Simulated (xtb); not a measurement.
# GFN2-xTB run of C10H20 (butylcyclohexane)

Aim: a geometry optimisation of C10H20 (butylcyclohexane). 

The results are computed with xtb 6.7.1 later snapshot.

**1. Starting point**

C10H20 has 30 atoms, charge 0, and is taken as a singlet. As SMILES, `CCCCC1CCCCC1`. All atoms were displaced at random from a relaxed shape. This is a higher conformer, about 9 kJ/mol above the lowest found by a separate search. The run starts from this shape.

Some bond lengths: C1–C2 1.521 Å, C2–C3 1.592 Å, C3–C4 1.610 Å, C4–C5 1.626 Å, C5–C6 1.459 Å, C6–C7 1.436 Å, C7–C8 1.545 Å, C8–C9 1.460 Å, C5–C10 1.548 Å, C9–C10 1.507 Å, C1–H11 1.047 Å, C1–H12 1.100 Å, C1–H13 1.085 Å, C2–H14 1.144 Å, C2–H15 0.931 Å, C3–H16 0.970 Å. Some angles: C1–C2–C3 111.4°, C2–C3–C4 108.7°, C3–C4–C5 108.1°, C4–C5–C6 107.5°, C4–C5–C10 103.6°, C6–C5–C10 105.9°, C5–C6–C7 123.3°, C6–C7–C8 111.9°, C7–C8–C9 110.0°, C8–C9–C10 109.6°.

**2. A geometry optimisation at GFN2-xTB**

Contents of detailed.inp:

```
$opt
   engine=inertial
$end
```

Contents of struc.tmol:

```
$coord
     -0.806913055215     -5.443696252687     -4.772597814049  c
     -1.696539422905     -2.715555338348     -4.951176932826  c
      0.269097000147     -0.836128221102     -3.666295448909  c
      0.075400072373     -1.141111120355     -0.645851697613  c
      2.123712013377      0.755455812842      0.638443971205  c
      1.061478061464      3.298649231363      0.557129056062  c
     -1.053635698046      4.080523415427      2.066963537854  c
     -0.766813066851      3.251576153599      4.852382051030  c
     -0.220606627789      0.550288247491      4.981166886424  c
      2.115378321167     -0.027230953456      3.456838205255  c
     -0.798825027402     -6.143820884600     -2.921554383194  h
     -1.961233361182     -6.775631917107     -5.875649850254  h
      1.042883156397     -5.701039156339     -5.619025042530  h
     -1.765741193589     -2.103567532888     -7.024074210711  h
     -3.374691810618     -2.486520532044     -4.477309209815  h
      1.923193174293     -1.234671460785     -4.349847182709  h
     -0.570999645817      1.020433210037     -4.174707365478  h
     -1.806011257305     -0.635250334054     -0.269342664543  h
      0.443934461197     -2.795509650681     -0.191334770118  h
      3.923997400524      0.489476860801     -0.282589644677  h
      2.756770265127      4.345009483830      1.178867848325  h
      0.782932430694      3.982786780261     -1.384583434252  h
     -1.442673615323      6.020535152229      2.045288379205  h
     -2.824875994658      3.060940582146      1.312490382598  h
      0.750372449566      4.433864406209      5.518964044231  h
     -2.439258481667      3.808761901444      5.875744336560  h
     -1.807466346421     -0.614822394647      4.351264477302  h
      0.118221266357     -0.037265399178      6.954305522190  h
      2.465393393971     -2.062636065029      3.490928864544  h
      3.768000508936      0.908164580973      4.123287917627  h
$end
```

On the command line:

```bash
$ xtb struc.tmol -o normal --gfn 2 -I detailed.inp | tee struc.out
```

Output:

```text
* xtb version 6.7.1
   ID    Z sym.   atoms
    1    6 c      1-10
    2    1 h      11-30

           -------------------------------------------------
          |                Calculation Setup                |
           -------------------------------------------------

          program call               : xtb struc.tmol -o normal --gfn 2 -I detailed.inp
          coordinate file            : struc.tmol
          omp threads                :                     1

           -------------------------------------------------
          |                 G F N 2 - x T B                 |
           -------------------------------------------------

      * Hamiltonian:
        H0-scaling (s, p, d)           1.850000    2.230000    2.230000
        zeta-weighting                 0.500000
      * Dispersion:
        s8                             2.700000
        a1                             0.520000
        a2                             5.000000
        s9                             5.000000
      * Repulsion:
        kExp                           1.500000    1.000000
        rExp                           1.000000
      * Coulomb:
        alpha                          2.000000
        third order                    shell-resolved
        anisotropic                    true
        a3                             3.000000
        a5                             4.000000
        cn-shift                       1.200000
        cn-exp                         4.000000
        max-rad                        5.000000

          ...................................................
          :                      SETUP                      :
          :.................................................:
          :  # basis functions                  60          :
          :  # atomic orbitals                  60          :
          :  # shells                           40          :
          :  # electrons                        60          :
          :  max. iterations                   250          :
          :  Hamiltonian                  GFN2-xTB          :
          :  restarted?                      false          :
          :  GBSA solvation                  false          :
          :  PC potential                    false          :
          :  electronic temp.          300.0000000     K    :
          :  accuracy                    1.0000000          :
          :  -> integral cutoff          0.2500000E+02      :
          :  -> integral neglect         0.1000000E-07      :
          :  -> SCF convergence          0.1000000E-05 Eh   :
          :  -> wf. convergence          0.1000000E-03 e    :
          :  Broyden damping             0.4000000          :
          :  net charge                          0          :
          :  unpaired electrons                  0          :
          ...................................................

 iter      E             dE          RMSdq      gap      omega  full diag
   1    -32.0557747 -0.320558E+02  0.256E+00   11.08       0.0  T
   2    -32.1292679 -0.734932E-01  0.145E+00   10.98       1.0  T
   3    -32.1303392 -0.107133E-02  0.729E-01   10.93       1.0  T
[... 6 lines of this table left out ...]
  10    -32.1305866 -0.204366E-09  0.723E-05   10.94     252.6  T

   *** convergence criteria satisfied after 10 iterations ***

         #    Occupation            Energy/Eh            Energy/eV
      -------------------------------------------------------------
         1        2.0000           -0.6361187             -17.3097
       ...           ...                  ...                  ...
        24        2.0000           -0.4324362             -11.7672
        25        2.0000           -0.4263113             -11.6005
        26        2.0000           -0.4197518             -11.4220
[... 8 lines of this table left out ...]
        35                          0.0837255               2.2783
       ...                                ...                  ...
        60                          0.6231014              16.9555
      -------------------------------------------------------------
                  HL-Gap            0.4018987 Eh           10.9362 eV
             Fermi-level           -0.1875508 Eh           -5.1035 eV

 SCC (total)                   0 d,  0 h,  0 min,  0.016 sec
 SCC setup                      ...        0 min,  0.000 sec (  0.741%)
 Dispersion                     ...        0 min,  0.000 sec (  1.002%)
 classical contributions        ...        0 min,  0.000 sec (  0.220%)
 integral evaluation            ...        0 min,  0.002 sec ( 12.830%)
 iterations                     ...        0 min,  0.008 sec ( 48.825%)
 molecular gradient             ...        0 min,  0.006 sec ( 35.496%)
 printout                       ...        0 min,  0.000 sec (  0.802%)

[... 3 lines left out ...]
         :: total energy             -31.539077467048 Eh    ::
[... 49 lines left out ...]
   gradient norm :     0.3668810 Eh/a0  converged?    E=F G=F D=F
[... 37 lines left out ...]
   gradient norm :     0.1927239 Eh/a0  converged?    E=F G=F D=F
[... 37 lines left out ...]
   gradient norm :     0.0807141 Eh/a0  converged?    E=F G=F D=F
[... 35 lines left out ...]
   gradient norm :     0.0937352 Eh/a0  converged?    E=F G=F D=F
[... 31 lines left out ...]
   gradient norm :     0.0896923 Eh/a0  converged?    E=F G=F D=F
[... 33 lines left out ...]
   gradient norm :     0.0826651 Eh/a0  converged?    E=F G=F D=F
[... 33 lines left out ...]
   gradient norm :     0.0725945 Eh/a0  converged?    E=F G=F D=F
[... 33 lines left out ...]
   gradient norm :     0.0582276 Eh/a0  converged?    E=F G=F D=F
[... 33 lines left out ...]
   gradient norm :     0.0432428 Eh/a0  converged?    E=F G=F D=F
[... 33 lines left out ...]
   gradient norm :     0.0404628 Eh/a0  converged?    E=F G=F D=F
[... 34 lines left out ...]
   gradient norm :     0.0448214 Eh/a0  converged?    E=F G=F D=F
[... 33 lines left out ...]
   gradient norm :     0.0381738 Eh/a0  converged?    E=F G=F D=F
[... 33 lines left out ...]
   gradient norm :     0.0233980 Eh/a0  converged?    E=F G=F D=F
[... 33 lines left out ...]
   gradient norm :     0.0196963 Eh/a0  converged?    E=F G=F D=F
[... 32 lines left out ...]
   gradient norm :     0.0248607 Eh/a0  converged?    E=F G=F D=T
[... 30 lines left out ...]
   gradient norm :     0.0233295 Eh/a0  converged?    E=F G=F D=F
[... 31 lines left out ...]
   gradient norm :     0.0207895 Eh/a0  converged?    E=F G=F D=F
[... 31 lines left out ...]
   gradient norm :     0.0174841 Eh/a0  converged?    E=F G=F D=F
[... 32 lines left out ...]
   gradient norm :     0.0137576 Eh/a0  converged?    E=F G=F D=F
[... 33 lines left out ...]
   gradient norm :     0.0119924 Eh/a0  converged?    E=F G=F D=F
[... 33 lines left out ...]
   gradient norm :     0.0126494 Eh/a0  converged?    E=F G=F D=F
[... 32 lines left out ...]
   gradient norm :     0.0114669 Eh/a0  converged?    E=F G=F D=F
[... 31 lines left out ...]
   gradient norm :     0.0085715 Eh/a0  converged?    E=F G=F D=F
[... 31 lines left out ...]
   gradient norm :     0.0071101 Eh/a0  converged?    E=F G=F D=F
[... 31 lines left out ...]
   gradient norm :     0.0083783 Eh/a0  converged?    E=F G=F D=F
[... 31 lines left out ...]
   gradient norm :     0.0077980 Eh/a0  converged?    E=F G=F D=F
[... 31 lines left out ...]
   gradient norm :     0.0042388 Eh/a0  converged?    E=F G=F D=F
[... 32 lines left out ...]
   gradient norm :     0.0055480 Eh/a0  converged?    E=F G=F D=F
[... 32 lines left out ...]
   gradient norm :     0.0037758 Eh/a0  converged?    E=F G=F D=F
[... 32 lines left out ...]
   gradient norm :     0.0048697 Eh/a0  converged?    E=T G=F D=T
[... 30 lines left out ...]
   gradient norm :     0.0038521 Eh/a0  converged?    E=F G=F D=F
[... 31 lines left out ...]
   gradient norm :     0.0029895 Eh/a0  converged?    E=F G=F D=F
[... 31 lines left out ...]
   gradient norm :     0.0029159 Eh/a0  converged?    E=F G=F D=F
[... 31 lines left out ...]
   gradient norm :     0.0024827 Eh/a0  converged?    E=F G=F D=F
[... 32 lines left out ...]
   gradient norm :     0.0020105 Eh/a0  converged?    E=T G=F D=F
[... 31 lines left out ...]
   gradient norm :     0.0018353 Eh/a0  converged?    E=T G=F D=F
[... 31 lines left out ...]
   gradient norm :     0.0019560 Eh/a0  converged?    E=T G=F D=F
[... 31 lines left out ...]
   gradient norm :     0.0017538 Eh/a0  converged?    E=T G=F D=F
[... 31 lines left out ...]
   gradient norm :     0.0011859 Eh/a0  converged?    E=T G=F D=F
[... 31 lines left out ...]
   gradient norm :     0.0012861 Eh/a0  converged?    E=T G=F D=F
[... 31 lines left out ...]
   gradient norm :     0.0011067 Eh/a0  converged?    E=T G=F D=F
[... 31 lines left out ...]
   gradient norm :     0.0013007 Eh/a0  converged?    E=T G=F D=F
[... 31 lines left out ...]
   gradient norm :     0.0010011 Eh/a0  converged?    E=T G=F D=F
[... 31 lines left out ...]
   gradient norm :     0.0008747 Eh/a0  converged?    E=T G=T D=F
[... 58 lines left out ...]
          |                Final Singlepoint                |
[... 59 lines left out ...]
         :: total energy             -31.642389104107 Eh    ::
[... 34 lines left out ...]
     #   Z          covCN         q      C6AA      α(0)
     1   6          3.751    -0.101    22.492     6.763
     2   6          3.800    -0.052    21.512     6.604
     3   6          3.801    -0.057    21.602     6.617
[... 26 lines of this table left out ...]
    30   1          0.924     0.029     2.603     2.523

 Mol. C6AA /au·bohr⁶  :       6188.125345
 Mol. C8AA /au·bohr⁸  :     130880.912805
 Mol. α(0) /au        :        116.698814

Wiberg/Mayer (AO) data.
largest (>0.10) Wiberg bond orders for each atom

 ---------------------------------------------------------------------------
     #   Z sym  total        # sym  WBO       # sym  WBO       # sym  WBO
 ---------------------------------------------------------------------------
     1   6      3.997 --     2      1.020    13      0.988    12      0.988
                            11      0.985
     2   6      3.998 --     1      1.020     3      1.006    14      0.979
                            15      0.978
     3   6      3.998 --     4      1.009     2      1.006    16      0.977
                            17      0.975
     4   6      3.997 --     3      1.009     5      0.996    18      0.972
                            19      0.972
     5   6      3.996 --     6      0.997     4      0.996    10      0.996
                            20      0.967
     6   6      3.998 --     7      1.009     5      0.997    21      0.977
                            22      0.974
     7   6      3.999 --     6      1.009     8      1.009    23      0.978
                            24      0.975
     8   6      3.998 --     9      1.009     7      1.009    26      0.978
                            25      0.978
     9   6      3.998 --     8      1.009    10      1.009    28      0.978
                            27      0.976
    10   6      3.998 --     9      1.009     5      0.996    30      0.977
                            29      0.976
    11   1      0.999 --     1      0.985
    12   1      0.999 --     1      0.988
    13   1      0.999 --     1      0.988
[... 16 lines of this table left out ...]
    30   1      0.999 --    10      0.977
 ---------------------------------------------------------------------------

Topologies differ in total number of bonds
Writing topology from bond orders to xtbtopo.mol

molecular dipole:
                 x           y           z       tot (Debye)
 q only:       -0.011      -0.012      -0.001
   full:       -0.004      -0.010      -0.005       0.030
molecular quadrupole (traceless):
                xx          xy          yy          xz          yz          zz
 q only:        0.036       0.028       0.121       0.016      -0.119      -0.157
  q+dip:        1.088       0.473      -0.403       0.165      -0.036      -0.686
   full:        0.531       0.286      -0.145       0.129      -0.012      -0.386

           -------------------------------------------------
          |                Geometry Summary                 |
           -------------------------------------------------

      molecular mass/u    :      140.2661740
   center of mass at/Å    :        0.0372959       0.0705310       0.0905118
  moments of inertia/u·Å² :        0.1969993E+03   0.8076919E+03   0.8683513E+03
rotational constants/cm⁻¹ :        0.8557205E-01   0.2087136E-01   0.1941338E-01

 * 30 selected distances

     #   Z          #   Z                                           value/Å
     1   6          2   6                                         1.5244668
     2   6          3   6                                         1.5301034
     3   6          4   6                                         1.5276691
     4   6          5   6                                         1.5335378
     5   6          6   6                                         1.5326499
     6   6          7   6                                         1.5260034
     7   6          8   6                                         1.5245493
     8   6          9   6                                         1.5247743
     5   6         10   6                                         1.5337085 (max)
     9   6         10   6                                         1.5260667
     1   6         11   1                                         1.0866724 (min)
     1   6         12   1                                         1.0877459
     1   6         13   1                                         1.0879678
     2   6         14   1                                         1.0927875
     2   6         15   1                                         1.0926089
     3   6         16   1                                         1.0928339
     3   6         17   1                                         1.0918535
     4   6         18   1                                         1.0901344
     4   6         19   1                                         1.0916195
     5   6         20   1                                         1.0977174
     6   6         21   1                                         1.0931207
     6   6         22   1                                         1.0909374
     7   6         23   1                                         1.0925326
     7   6         24   1                                         1.0912607
     8   6         25   1                                         1.0928444
     8   6         26   1                                         1.0923171
     9   6         27   1                                         1.0912376
     9   6         28   1                                         1.0926121
    10   6         29   1                                         1.0924333
    10   6         30   1                                         1.0928293

 * 2 distinct bonds (by element types)

   Z      Z             #   av. dist./Å        max./Å        min./Å
   1 H    6 C          20     1.0917033     1.0977174     1.0866724
   6 C    6 C          10     1.5283529     1.5337085     1.5244668

optimized geometry written to: xtbopt.tmol

           -------------------------------------------------
          | TOTAL ENERGY              -31.642389104107 Eh   |
          | GRADIENT NORM               0.000874683690 Eh/α |
          | HOMO-LUMO GAP              12.497485907882 eV   |
           -------------------------------------------------

------------------------------------------------------------------------
------------------------------------------------------------------------
 total:
 * wall-time:     0 d,  0 h,  0 min,  1.087 sec
 *  cpu-time:     0 d,  0 h,  0 min,  1.087 sec
 * ratio c/w:     1.000 speedup
 SCF:
 * wall-time:     0 d,  0 h,  0 min,  0.017 sec
 *  cpu-time:     0 d,  0 h,  0 min,  0.017 sec
 * ratio c/w:     1.000 speedup
 ANC optimizer:
 * wall-time:     0 d,  0 h,  0 min,  1.061 sec
 *  cpu-time:     0 d,  0 h,  0 min,  1.061 sec
 * ratio c/w:     1.000 speedup
```

Standard error:

```text
normal termination of xtb
```

It took 1.1 s on 1 thread of Arm Neoverse V1, shared host.

Step by step:

```
step  energy from the first frame kept (eV)
   0                                 0.0000
   4                                -2.1422
   8                                -2.3583
  12                                -2.4258
  16                                -2.5429
  20                                -2.6476
  24                                -2.7211
  28                                -2.7568
  32                                -2.7610
  36                                -2.7695
  40                                -2.7796
  44                                -2.7889
  48                                -2.7950
  52                                -2.8017
  56                                -2.8067
  60                                -2.8076
  64                                -2.8084
  68                                -2.8091
  72                                -2.8095
  76                                -2.8100
  80                                -2.8105
  84                                -2.8109
  87                                -2.8113
```

After the run. Some bond lengths: C1–C2 1.524 Å, C2–C3 1.530 Å, C3–C4 1.528 Å, C4–C5 1.534 Å, C5–C6 1.533 Å, C6–C7 1.526 Å, C7–C8 1.525 Å, C8–C9 1.525 Å, C5–C10 1.534 Å, C9–C10 1.526 Å, C1–H11 1.087 Å, C1–H12 1.088 Å, C1–H13 1.088 Å, C2–H14 1.093 Å, C2–H15 1.093 Å, C3–H16 1.093 Å. Some angles: C1–C2–C3 113.5°, C2–C3–C4 113.0°, C3–C4–C5 113.3°, C4–C5–C6 113.7°, C4–C5–C10 111.5°, C6–C5–C10 109.0°, C5–C6–C7 112.6°, C6–C7–C8 110.6°, C7–C8–C9 110.2°, C8–C9–C10 110.4°.

**3. What came out**

Level: GFN2-xTB.

```
                      quantity          value
       total energy at the end   -31.64239 Eh
                 dipole moment         0.03 D
                   HOMO energy      -10.93 eV
                   LUMO energy        1.57 eV
                 HOMO–LUMO gap       12.50 eV
             dispersion energy  -58.68 kJ/mol
mean polarisability (D4 model)    116.7 bohr³
```

In words: At the final geometry: Some bond lengths: C1–C2 1.524 Å, C2–C3 1.530 Å, C3–C4 1.528 Å, C4–C5 1.534 Å, C5–C6 1.533 Å, C6–C7 1.526 Å, C7–C8 1.525 Å, C8–C9 1.525 Å, C5–C10 1.534 Å, C9–C10 1.526 Å, C1–H11 1.087 Å, C1–H12 1.088 Å, C1–H13 1.088 Å, C2–H14 1.093 Å, C2–H15 1.093 Å, C3–H16 1.093 Å. Some angles: C1–C2–C3 113.5°, C2–C3–C4 113.0°, C3–C4–C5 113.3°, C4–C5–C6 113.7°, C4–C5–C10 111.5°, C6–C5–C10 109.0°, C5–C6–C7 112.6°, C6–C7–C8 110.6°, C7–C8–C9 110.2°, C8–C9–C10 110.4°. The optimisation took 87 steps and changed the energy by -2.811 eV. Mulliken charges run from -0.10 on C1 to +0.03 on H18.
